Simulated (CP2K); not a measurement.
**SnSiH6O (SMILES [SiH3][O][SnH3]): PM6**

Aim: the energy change on altering one bond length of SnSiH6O at PM6, from 2 runs. 

The results are computed with CP2K 2026.2.

6 further runs of the same task are left out: 1 that didn't finish, 5 set aside as unsound or not needed.

## Step 1: Starting point

The species is SnSiH6O (9 atoms), meant as a singlet with charge 0. SMILES: `[SiH3][O][SnH3]`. The shape is that of a PBE0-D4/def2-TZVP optimisation.

Bond lengths: Si1–O2 1.627 Å, O2–Sn3 1.963 Å, Si1–H4 1.491 Å, Si1–H5 1.486 Å, Si1–H6 1.492 Å, Sn3–H7 1.699 Å, Sn3–H8 1.704 Å, Sn3–H9 1.705 Å. Some angles: Si1–O2–Sn3 136.5°, O2–Si1–H4 111.4°, O2–Si1–H5 108.9°, O2–Si1–H6 111.4°, O2–Sn3–H7 103.7°, O2–Sn3–H8 106.7°, O2–Sn3–H9 106.7°, H4–Si1–H5 108.8°, H4–Si1–H6 107.4°, H5–Si1–H6 108.8°.

## Step 2: The energy at PM6

Input file molecule.pdb:

```
HETATM    1 Si   MOL A   1      -0.708   1.106  -0.962  1.00  0.00          SI
HETATM    2 O    MOL A   1       0.550   0.233  -0.411  1.00  0.00           O
HETATM    3 Sn   MOL A   1       0.837  -1.146   0.956  1.00  0.00          SN
HETATM    4 H    MOL A   1      -1.786   0.228  -1.502  1.00  0.00           H
HETATM    5 H    MOL A   1      -0.233   2.004  -2.046  1.00  0.00           H
HETATM    6 H    MOL A   1      -1.310   1.937   0.121  1.00  0.00           H
HETATM    7 H    MOL A   1       2.494  -1.500   0.830  1.00  0.00           H
HETATM    8 H    MOL A   1      -0.166  -2.461   0.545  1.00  0.00           H
HETATM    9 H    MOL A   1       0.410  -0.448   2.452  1.00  0.00           H
END
```

Input file mol.inp:

```
&GLOBAL
   PROJECT_NAME mol
   RUN_TYPE ENERGY
   PRINT_LEVEL MEDIUM
&END GLOBAL
&FORCE_EVAL
   METHOD Quickstep
   &DFT
      CHARGE 0
      MULTIPLICITY 1
      &QS
         METHOD PM6
         EPS_DEFAULT 1.0E-10
         &SE
            &COULOMB
               CUTOFF [angstrom] 50
               RC_RANGE [angstrom] 0
            &END COULOMB
            &EXCHANGE
               CUTOFF [angstrom] 50
               RC_RANGE [angstrom] 0
            &END EXCHANGE
         &END SE
      &END QS
      &POISSON
         PERIODIC NONE
         POISSON_SOLVER ANALYTIC
      &END POISSON
      &SCF
         SCF_GUESS ATOMIC
         EPS_SCF 1.0E-06
         MAX_SCF 40
         &OT ON
            MINIMIZER DIIS
            PRECONDITIONER FULL_ALL
         &END OT
         &OUTER_SCF
            EPS_SCF 1.0E-06
            MAX_SCF 5
         &END OUTER_SCF
      &END SCF
      &PRINT
         &MOMENTS
            PERIODIC F
            REFERENCE COM
            MAX_MOMENT 1
         &END MOMENTS
         &MO_CUBES
            NLUMO 1
            NHOMO -1
            WRITE_CUBE F
         &END MO_CUBES
         &HIRSHFELD OFF
         &END HIRSHFELD
      &END PRINT
   &END DFT
   &SUBSYS
      &CELL
         ABC [angstrom] 14.3 14.5 14.5
         PERIODIC NONE
      &END CELL
      &TOPOLOGY
         COORD_FILE_NAME molecule.pdb
         COORD_FILE_FORMAT PDB
         CONN_FILE_FORMAT OFF
         &CENTER_COORDINATES
         &END CENTER_COORDINATES
      &END TOPOLOGY
   &END SUBSYS
&END FORCE_EVAL
```

The run is started by

```sh
$ OMP_NUM_THREADS=1 cp2k.psmp mol.inp > mol.out
```

The log of the run:

```text
CP2K| version string:                                       CP2K version 2026.2
[...]
 GLOBAL| Method name                                                        CP2K
[...]
 GLOBAL| Run type                                                         ENERGY
[...]
                             - Atoms:                                          9
[...]
                             - Spherical basis functions:                     23
[...]
 Number of electrons:                                                         20
[...]
     1 OT DIIS     0.15E+00    0.0     0.27759801       -15.6756915864 -1.57E+01
[...]
     6 OT DIIS     0.15E+00    0.0     0.00000025       -19.1177145782 -9.12E-11
  *** SCF run converged in     6 steps ***
  Core-core repulsion energy [eV]:                            825.26088684132390
  Core Hamiltonian energy [eV]:                              -828.36788641389239
  Two-electron integral energy [eV]:                        -1034.22494054869549
  Electronic energy [eV]:                                   -1345.48035668824014
  Total energy [eV]:                                         -520.21946984691624
  Atomic reference energy [eV]:                               518.34663072433432
  Heat of formation [kcal/mol]:                               -43.18869958958523
[...]
 SE_DIPOLE| Moment [Debye]         -0.57104558       2.71000728      -2.67906634
 SE_DIPOLE| Derivative [a.u.]       0.00000000       0.00000000       0.00000000
 *** WARNING in qs_scf_post_se.F:140 :: Printing of MO cube files not ***
 *** implemented for Semi-Empirical method.                           ***
 ENERGY| Total FORCE_EVAL ( QS ) energy [hartree]            -19.117714578179193
[...]
```

Wall time 0.48 s (1 thread of Arm Neoverse V2, shared host).

## Step 3: The distorted shape

Input file molecule.pdb:

```
HETATM    1 Si   MOL A   1      -1.087   0.388  -0.094  1.00  0.00          SI
HETATM    2 O    MOL A   1       0.170  -0.486   0.457  1.00  0.00           O
HETATM    3 Sn   MOL A   1       0.458  -1.864   1.824  1.00  0.00          SN
HETATM    4 H    MOL A   1      -2.166  -0.490  -0.634  1.00  0.00           H
HETATM    5 H    MOL A   1      -0.233   2.004  -2.046  1.00  0.00           H
HETATM    6 H    MOL A   1      -1.689   1.219   0.989  1.00  0.00           H
HETATM    7 H    MOL A   1       2.114  -2.218   1.698  1.00  0.00           H
HETATM    8 H    MOL A   1      -0.546  -3.179   1.412  1.00  0.00           H
HETATM    9 H    MOL A   1       0.031  -1.167   3.320  1.00  0.00           H
END
```

Input file gas.inp:

```
&GLOBAL
  PROJECT_NAME gas
  RUN_TYPE ENERGY
  PRINT_LEVEL MEDIUM
&END
&FORCE_EVAL
  METHOD QS
  &DFT
    # Quickstep
    &QS
      METHOD PM6
      EPS_DEFAULT 1.0E-10
      &SE
        &COULOMB
          CUTOFF [angstrom] 50
          RC_RANGE [angstrom] 0
        &END
        &EXCHANGE
          CUTOFF [angstrom] 50
          RC_RANGE [angstrom] 0
        &END
      &END
    &END
    &POISSON
      PERIODIC NONE
      POISSON_SOLVER ANALYTIC
    &END
    # SCF settings
    &SCF
      SCF_GUESS ATOMIC
      EPS_SCF 1.0E-06
      MAX_SCF 40
      &OT
        MINIMIZER DIIS
        PRECONDITIONER FULL_ALL
      &END
      &OUTER_SCF
        EPS_SCF 1.0E-06
        MAX_SCF 5
      &END
    &END
    &PRINT
      &MOMENTS
        PERIODIC F
        REFERENCE COM
        MAX_MOMENT 1
      &END
      &MO_CUBES
        NLUMO 1
        NHOMO -1
        WRITE_CUBE F
      &END
      &HIRSHFELD OFF
      &END
    &END
  &END
  &SUBSYS
    # vacuum box
    &CELL
      ABC 14.3 15.2 15.4
      PERIODIC NONE
    &END
    &TOPOLOGY
      COORD_FILE_NAME molecule.pdb
      COORD_FILE_FORMAT PDB
      CONN_FILE_FORMAT OFF
      &CENTER_COORDINATES
      &END
    &END
  &END
&END
```

The run is started by

```sh
$ OMP_NUM_THREADS=1 cp2k.psmp -i gas.inp > gas.out 2>&1
```

The log of the run:

```text
CP2K| version string:                                       CP2K version 2026.2
[...]
 GLOBAL| Method name                                                        CP2K
[...]
 GLOBAL| Run type                                                         ENERGY
[...]
                             - Atoms:                                          9
[...]
                             - Spherical basis functions:                     23
[...]
 Number of electrons:                                                         20
[...]
     1 OT DIIS     0.15E+00    0.0     0.26913789       -15.6938933090 -1.57E+01
[...]
     6 OT DIIS     0.15E+00    0.0     0.00000084       -18.9572627370 -6.90E-10
  *** SCF run converged in     6 steps ***
  Core-core repulsion energy [eV]:                            801.69164028717262
  Core Hamiltonian energy [eV]:                              -823.17405095550794
  Two-electron integral energy [eV]:                         -988.74188507720987
  Electronic energy [eV]:                                   -1317.54499349411299
  Total energy [eV]:                                         -515.85335320694026
  Atomic reference energy [eV]:                               518.34663072433432
  Heat of formation [kcal/mol]:                                57.49635000348871
[...]
 SE_DIPOLE| Moment [Debye]         -0.36641978       2.51822682      -2.54467481
 SE_DIPOLE| Derivative [a.u.]       0.00000000       0.00000000       0.00000000
 *** WARNING in qs_scf_post_se.F:140 :: Printing of MO cube files not ***
 *** implemented for Semi-Empirical method.                           ***
 ENERGY| Total FORCE_EVAL ( QS ) energy [hartree]            -18.957262737030952
[...]
```

Run time: 0.48 s. Hardware: 1 thread of Arm Neoverse V2, shared host.

## Step 4: What came out

Level: PM6.

| quantity | value |
| --- | --- |
| first shape: total energy | -19.11771 Eh |
| first shape: dipole moment | 3.85 D |
| first shape: heat of formation | -43.2 kcal/mol |
| distorted shape: total energy | -18.95726 Eh |
| distorted shape: dipole moment | 3.60 D |
| distorted shape: heat of formation | 57.5 kcal/mol |
| energy change with the Si1–H5 bond stretched from 1.486 to 2.674 Å | 4.366 eV |

**Reading.** One bond (distorted shape) is far stretched, which a spin-restricted single reference describes badly. With the Si1–H5 bond stretched from 1.486 to 2.674 Å the energy rises by 4.37 eV (421 kJ/mol). The first shape isn't relaxed at this level, so the change isn't measured from a minimum. A restricted reference can't describe the breaking bond well at this length.
